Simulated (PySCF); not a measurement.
# AgBr (silver bromide): levels of theory compared

Wanted: a comparison of 6 runs (B2PLYP/def2-TZVPPD, BHLYP/def2-TZVPPD, M06-2X/def2-TZVPPD, M06-L/def2-TZVPPD, wB97X/def2-TZVPPD, CCSD(T)/def2-TZVPPD) of AgBr (silver bromide). Input form: a Python script.

The calculation is run with PySCF 2.14.0.

2 further runs of the same task are left out: 2 set aside as unsound or not needed.

**1. Starting point**

The species is AgBr (2 atoms), meant as a singlet with charge 0. SMILES: `[Br][Ag]`. The Br1–Ag2 distance was set to 2.770 Å, away from the relaxed value.

Bond lengths: Br1–Ag2 2.770 Å.

**2. A single-point energy at B2PLYP/def2-TZVPPD (core potential) (run 1)**

Contents of input.xyz:

```xyz
2

Br     1.347566    -0.502387     0.674210
Ag    -1.010500     0.333200    -0.515000
```

Contents of input.py:

```python
from pyscf import gto, dft, mp

molecule = gto.M(
    atom='input.xyz',
    max_memory=1860,
    spin=0,
    verbose=3,
    basis='def2-tzvppd',
    ecp={'Ag': 'def2-svp'},
    charge=0,
)

mf = dft.RKS(molecule)
mf.xc = '0.53*HF + 0.47*B88, 0.73*LYP'
mf.grids.level = 5
mf.conv_tol = 1e-10
mf.kernel()
if not mf.converged:
    mf = mf.newton().run(mf.mo_coeff, mf.mo_occ)

pt = mp.MP2(mf, frozen=9).run()
energy = mf.e_tot + 0.27 * pt.e_corr
print('PT2 part  %.8f' % (0.27 * pt.e_corr))
print('E = %.10f Eh' % energy)
```

The run is started by

```console
OMP_NUM_THREADS=1 python input.py
```

Output:

```text
converged SCF energy = -2720.41590736415
E(RMP2) = -2721.49029934815  E_corr = -1.07439198399814
E(SCS-RMP2) = -2721.40261040508  E_corr = -0.986703040928382
PT2 part  -0.29008584
E = -2720.7059931998 Eh
```

Run time: 50 s. Hardware: 1 thread of Intel Xeon at 2.50GHz (Skylake/Cascade Lake), shared host; peak memory 0.57 GiB.

**3. The energy at BHLYP/def2-TZVPPD (core potential) (run 2)**

Contents of calc.py:

```python
from pyscf import gto, dft

molecule = gto.M(
    atom='''
Br     1.347566    -0.502387     0.674210
Ag    -1.010500     0.333200    -0.515000
''',
    ecp={'Ag': 'def2-svp'},
    spin=0,
    max_memory=1860,
    verbose=3,
    basis='def2-tzvppd',
)

calc0 = dft.RKS(molecule)
calc0.xc = 'bhandhlyp'
calc0.grids.level = 5
calc0.conv_tol = 1e-10
calc0.kernel()
if not calc0.converged:
    calc0 = calc0.newton().run(calc0.mo_coeff, calc0.mo_occ)

energy = calc0.e_tot
print(f'total energy: {energy:.8f} hartree')
```

The run is started by

```console
OMP_NUM_THREADS=1 python calc.py
```

Output:

```text
converged SCF energy = -2721.07322566509
total energy: -2721.07322567 hartree
```

Run time: 44 s. Hardware: 1 thread of Intel Xeon at 2.50GHz (Skylake/Cascade Lake), shared host; peak memory 0.57 GiB.

Runs 3 to 5 aren't shown in full; the table further down has their settings and results.

**4. The energy at CCSD(T)/def2-TZVPPD (core potential) (run 6)**

Contents of start.xyz:

```xyz
2
AgBr
Br     1.347566    -0.502387     0.674210
Ag    -1.010500     0.333200    -0.515000
```

Contents of run.py:

```python
from pyscf import gto, cc

mol = gto.Mole()
mol.atom = 'start.xyz'
mol.spin = 0
mol.ecp = {'Ag': 'def2-svp'}
mol.basis = 'def2-tzvppd'
mol.verbose = 3
mol.max_memory = 1860
mol.build()

hf = mol.RHF()
hf.conv_tol = 1e-10
hf.kernel()
if not hf.converged:
    hf = hf.newton().run(hf.mo_coeff, hf.mo_occ)

mycc = cc.CCSD(hf, frozen=9)
mycc.kernel()
e_t = mycc.ccsd_t()
energy = mycc.e_tot + e_t
print(f'total energy: {energy:.8f} hartree')
```

The run is started by

```console
OMP_NUM_THREADS=1 python run.py
```

Output:

```text
converged SCF energy = -2718.58381160471
E(CCSD) = -2719.484085143395  E_corr = -0.9002735386821304
CCSD(T) correction = -0.0277390099890012
total energy: -2719.51182415 hartree
```

It took 6.1 min on 1 thread of Intel Xeon at 2.50GHz (Skylake/Cascade Lake), shared host; peak memory 1.1 GiB.

**5. Overview of the runs**

```tsv
run	level	frozen core orbitals	integration grid	energy (Eh)	dipole moment (D) of the reference	HOMO energy (eV)	LUMO energy (eV)	wall time
1	B2PLYP/def2-TZVPPD (core potential)	9	5	-2720.705993	7.44	-7.84	-2.72	50 s
2	BHLYP/def2-TZVPPD (core potential)	–	5	-2721.073226	7.34	-7.93	-3.00	44 s
3	M06-2X/def2-TZVPPD (core potential)	–	5	-2721.145257	7.30	-8.04	-2.98	52 s
4	M06-L/def2-TZVPPD (core potential)	–	5	-2721.183856	6.32	-5.95	-3.85	74 s
5	wB97X/def2-TZVPPD (core potential)	–	5	-2721.223112	7.32	-9.18	-1.75	2.4 min
6	CCSD(T)/def2-TZVPPD (core potential)	9	–	-2719.511824	8.71	-9.31	-0.94	6.1 min
```

**6. What came out**

```
                                          quantity           value
                               run 6: total energy  -2719.51182 Eh
       run 6: dipole moment (Hartree–Fock density)          8.71 D
        run 6: HOMO energy (Hartree–Fock orbitals)        -9.31 eV
        run 6: LUMO energy (Hartree–Fock orbitals)        -0.94 eV
      run 6: HOMO–LUMO gap (Hartree–Fock orbitals)         8.37 eV
run 6: correlation energy (9 core orbitals frozen)      -928.0 mEh
                             run 6: (T) correction      -27.74 mEh
                              run 6: T1 diagnostic           0.017
```

In words: Over runs 1, 2, 3, 4, 5 the dipole moment (its size) runs from 6.32 D (M06-L/def2-TZVPPD) to 7.44 D (B2PLYP/def2-TZVPPD). A double hybrid's value is that of its SCF part. Over runs 1, 2, 3, 4, 5 the HOMO–LUMO gap runs from 2.10 eV (M06-L/def2-TZVPPD) to 7.43 eV (wB97X/def2-TZVPPD). Totals of different functionals can't be ranked against each other. All runs together took 12 min, the longest 6.1 min.
